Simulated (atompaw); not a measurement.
**Phosphorus: generating and testing a PAW (atompaw) potential**

Do these settings give a usable potential? It is generated, then checked for scattering, ghosts and hardness.

The numbers are computed with atompaw 4.2.0.5 (PBE, scalar-relativistic, spin-unpolarised reference atom).

## Step 1: Settings

The settings as typed:

```json
{"element": "phosphorus (P, Z = 15)", "type": "PAW", "frozen core": "[Ne]", "valence charge": "5", "reference configuration": "3s1.5 3p3.5", "partial waves": "3s (bound): rc 1.78 bohr; 3s channel at -0.7 Ry: rc 2.14 bohr; 3p (bound): rc 2.14 bohr; 3p channel at 2.1 Ry: rc 2.14 bohr; 3d channel at 0.1 Ry: rc 2.14 bohr; 3d channel at 1.1 Ry: rc 1.64 bohr", "local potential": "troulliermartins scheme with l = 3 at 0 Ry, radius 1.60 bohr", "core correction": "smooth core density matched at 2.10 bohr", "augmentation charge": "sinc compensation charge, radius 1.82 bohr; PAW radius 2.14 bohr; waves and projectors: custom rrkj gramschmidtortho"}
```

The nodes and maxima of the atom's own shells, from an earlier all-electron run, set the scale for the radii.

All-electron outer shells of the reference configuration (PBE, scalar-relativistic, ld1.x):

| shell | level (eV) | outermost node (bohr) | outermost maximum (bohr) |
| --- | --- | --- | --- |
| 2s | -174.77 | 0.14 | 0.42 |
| 2p | -125.27 | – | 0.36 |
| 3s | -14.33 | 0.65 | 1.58 |
| 3p | -5.80 | 0.64 | 1.83 |

## Step 2: The generation run

File P.input:

```
P 15
GGA-PBE scalarrelativistic loggrid 1500 logderivrange -3 5 201
3 3 0 0 0 0
3 0 1.5
3 1 3.5
0 0 0
c
c
v
c
v
2
2.14 1.82 1.60 2.10
y
-0.7
n
y
2.1
n
y
0.1
y
1.1
n
custom rrkj gramschmidtortho sinc
3 0 troulliermartins
1.78
2.14
2.14
2.14
2.14
1.64
PWSCFOUT
UPFDX 0.0125d0 UPFXMIN -7.d0 UPFZMESH 15.d0
END
```

Command:

```
$ atompaw < P.input > P.log
```

What the program wrote to the file P (summary file):

```text
 Completed calculations for P (AE)

 Exchange-correlation type: GGA, Perdew-Burke-Ernzerhof

 Radial integration grid is logarithmic 
 r0 =   5.3031253E-04 h =   7.9546880E-03   n =      1500 rmax =   8.0000000E+01

 Scalar relativistic calculation

 AEatom converged in  29 iterations
   nz     =  15.00
   delta  =       1.722702761661E-17

 All Electron Orbital energies:         
  n  l      occupancy      energy
  1  0      2.0000000E+00 -1.5324282E+02
  2  0      2.0000000E+00 -1.2845449E+01
  3  0      1.5000000E+00 -1.0532661E+00
  2  1      6.0000000E+00 -9.2070028E+00
  3  1      3.5000000E+00 -4.2594973E-01

 Total energy
   Total                    :     -683.49199518546095

 ---
 Completed calculations for P (SC)

 Exchange-correlation type: GGA, Perdew-Burke-Ernzerhof

 Radial integration grid is logarithmic 
 r0 =   5.3031253E-04 h =   7.9546880E-03   n =      1500 rmax =   8.0000000E+01

 Scalar relativistic calculation

 SCatom converged in   1 iterations
   nz     =  15.00
   delta  =       6.882537084005E-18

 Valence Electron Orbital energies:         
  n  l      occupancy      energy
   3  0      1.5000000E+00 -1.0532661E+00
   3  1      3.5000000E+00 -4.2594973E-01

 Total energy
   Total                    :     -683.49199518490821
   Valence                  :      -54.83148209428074

 PAW parameters: 
       lmax =            2
         rc =    2.1434203391661595     
        irc =         1045
   rc_shape =    1.8280803288015446     
    rc_vloc =    1.6095458087946815     
    rc_core =    2.1095813147687421     
   Vloc: Norm-conserving Troullier-Martins with l= 3;e=   0.0000E+00
   Projector type: RRKJ pseudization + Gram-Schmidt ortho.
   Sinc^2 compensation charge shape zeroed at   1.8281E+00

 Number of basis functions     6
 No.   n  nodes  l      Energy         Cp coeff         Occ
  1    3    2    0   -0.1053266E+01  0.1000000E+01  0.1500000E+01
  2  999    3    0   -0.7000000E+00 -0.7484042E-02  0.0000000E+00
  3    3    1    1   -0.4259497E+00  0.1000000E+01  0.3500000E+01
  4  999    2    1    0.2100000E+01  0.2509492E-01  0.0000000E+00
  5  999    0    2    0.1000000E+00  0.1000000E+01  0.0000000E+00
  6  999    1    2    0.1100000E+01  0.4752301E+00  0.0000000E+00

 Eigenvalues of overlap operator (in the basis of projectors):
    1        1.32074331E-02
    2        1.11299369E-01
    3        4.02305367E-01
    4        2.16159100E+00
    5        4.11719947E+00
    6        6.38717996E+01

 Orbital leakage outside PAW augmentation regions
   orb  is_core?  %out_of_sphere
   1 0    T           0.00
   2 0    T           0.00
   3 0    F          31.32
   2 1    T           0.01
   3 1    F          51.13

 Summary of PAW energies
   Total valence energy     :    -54.83294962901717
   Smooth energy            :      8.99389965134989
   One center               :    -63.82684928036706
   Smooth kinetic           :      5.36359563257095
   Vloc energy              :     -1.44018096715412
   Smooth exch-corr         :     -3.37396447197856
   One-center xc            :    -42.56022730898584

  Detected negative values for pseudo core + nhat
    which may cause trouble 
  Please try reducing rc_core and or adjusting compensation charge shape
```

It took 0.93 s on 1 thread of Intel Xeon 6975P-C, shared host.

Partial waves on a coarse radial grid (AE all-electron, PS pseudo):

| r (bohr) | 3p AE | 3p PS |
| --- | --- | --- |
| 0.082 | -0.1012 | 0.0050 |
| 0.165 | -0.2296 | 0.0199 |
| 0.247 | -0.2936 | 0.0439 |
| 0.329 | -0.2933 | 0.0763 |
| 0.412 | -0.2451 | 0.1165 |
| 0.494 | -0.1681 | 0.1623 |
| 0.576 | -0.0759 | 0.2125 |
| 0.658 | 0.0218 | 0.2655 |
| 0.741 | 0.1196 | 0.3206 |
| 0.823 | 0.2112 | 0.3746 |
| 0.905 | 0.2952 | 0.4270 |
| 0.988 | 0.3715 | 0.4769 |
| 1.070 | 0.4378 | 0.5220 |
| 1.152 | 0.4953 | 0.5623 |
| 1.235 | 0.5448 | 0.5975 |
| 1.317 | 0.5854 | 0.6264 |
| 1.399 | 0.6181 | 0.6496 |
| 1.482 | 0.6439 | 0.6673 |
| 1.564 | 0.6625 | 0.6794 |
| 1.646 | 0.6753 | 0.6868 |
| 1.728 | 0.6827 | 0.6900 |
| 1.811 | 0.6855 | 0.6896 |
| 1.893 | 0.6842 | 0.6861 |
| 1.975 | 0.6795 | 0.6801 |
| 2.058 | 0.6716 | 0.6717 |
| 2.140 | 0.6614 | 0.6614 |

## Step 3: Logarithmic derivatives

Taken from the files of the generation run. The phase is arctan(r·u′/u) with u = r·R, unwrapped, with energies in Ry. A pole is an energy at which the radial function vanishes at the test radius. The pseudo phase is shifted by a multiple of π to meet the all-electron one at the reference energy. Levels narrower than the energy grid can be missing from the poles. The last column is the largest difference on the grid between −1 and +1 Ry.

| channel | radius (bohr) | reference (Ry) | poles AE | poles PS | window around the reference with phases within 0.05 rad (Ry) | largest difference near zero (rad) |
| --- | --- | --- | --- | --- | --- | --- |
| s | 2.14 | -1.05 | 0.56 | 0.56, 4.81 | below 3.1 | 0.000 |
| p | 2.14 | -0.43 | 1.60 | 1.59 | below 4.8 | 0.001 |
| d | 2.14 | 0.10 | 2.71 | 2.71 | the whole range | 0.000 |

Phases (rad) along the scan:

| E (Ry) | p AE | p PS | d AE | d PS |
| --- | --- | --- | --- | --- |
| -3.00 | 1.238 | 1.236 | 1.306 | 1.306 |
| -2.52 | 1.188 | 1.187 | 1.283 | 1.283 |
| -2.04 | 1.112 | 1.110 | 1.254 | 1.254 |
| -1.56 | 0.976 | 0.975 | 1.213 | 1.213 |
| -1.08 | 0.680 | 0.679 | 1.154 | 1.154 |
| -0.60 | -0.060 | -0.060 | 1.059 | 1.059 |
| -0.12 | -0.911 | -0.911 | 0.880 | 0.880 |
| 0.36 | -1.276 | -1.276 | 0.460 | 0.459 |
| 0.84 | -1.438 | -1.438 | -0.437 | -0.437 |
| 1.32 | -1.532 | -1.532 | -1.091 | -1.091 |
| 1.80 | -1.596 | -1.596 | -1.358 | -1.358 |
| 2.28 | -1.648 | -1.648 | -1.493 | -1.492 |
| 2.76 | -1.696 | -1.696 | -1.579 | -1.579 |
| 3.24 | -1.746 | -1.747 | -1.647 | -1.647 |
| 3.72 | -1.804 | -1.808 | -1.711 | -1.711 |
| 4.20 | -1.882 | -1.893 | -1.782 | -1.783 |
| 4.68 | -2.001 | -2.034 | -1.878 | -1.880 |

## Step 4: Cutoff and ghost test in a Bessel basis

This step uses the generator's waves and projectors in a separate script. Basis: spherical Bessel functions vanishing at 20 bohr, q² up to the cutoff; potential fixed at the reference.

All-electron valence levels (Ry): 3s -1.0533, 3p -0.4259. The lowest levels of each channel (Ry) by cutoff; the last column sums, over occupied levels, occupation times the distance from the level at 400 Ry. A positive value at high cutoff is not a bound level.

| cutoff (Ry) | s #1 | p #1 | d #1 | f #1 | Σ f·Δε (mRy) |
| --- | --- | --- | --- | --- | --- |
| 8 | -1.0529 | -0.4126 | 0.0636 | 0.1143 | 47.5 |
| 10 | -1.0530 | -0.4206 | 0.0634 | 0.1143 | 19.4 |
| 12 | -1.0531 | -0.4241 | 0.0634 | 0.1143 | 6.9 |
| 15 | -1.0532 | -0.4257 | 0.0633 | 0.1143 | 1.2 |
| 18 | -1.0532 | -0.4259 | 0.0633 | 0.1143 | 0.5 |
| 21 | -1.0532 | -0.4259 | 0.0633 | 0.1143 | 0.3 |
| 25 | -1.0533 | -0.4259 | 0.0633 | 0.1143 | 0.2 |
| 400 | -1.0533 | -0.4260 | 0.0633 | 0.1143 | 0.0 |

The sum stays within 10 mRy from 12 Ry and within 1 mRy from 18 Ry. The sum leaves out empty levels, which can need more. Ghost test: no level below the all-electron spectrum of its channel (s, p, d, f tested).

## Step 5: Summary of results

```
                                                quantity             value
               cutoffs for 10 and 1 mRy, occupied levels   12 Ry and 18 Ry
                                            bound ghosts        none found
largest phase difference near zero energy, channels read         0.001 rad
         lowest eigenvalue of the overlap (Bessel basis)         0.049 (s)
        share of valence orbitals outside the PAW sphere  3s 31 %, 3p 51 %
                                                UPF file       not written
```

What this shows: By its cutoff, 12 Ry for the looser tolerance, it is soft on the atom at that tolerance. The slowest occupied level is 3p: taken alone it needs 15 Ry to come within 1 mRy, against 6 Ry or less for 3s. No bound ghost shows below the valence levels. Near zero energy the phases of the channels with partial waves agree within 0.001 rad. The pseudo core plus compensation charge is negative at some radii, so no UPF file was written. All of this concerns the isolated atom, not yet a solid.
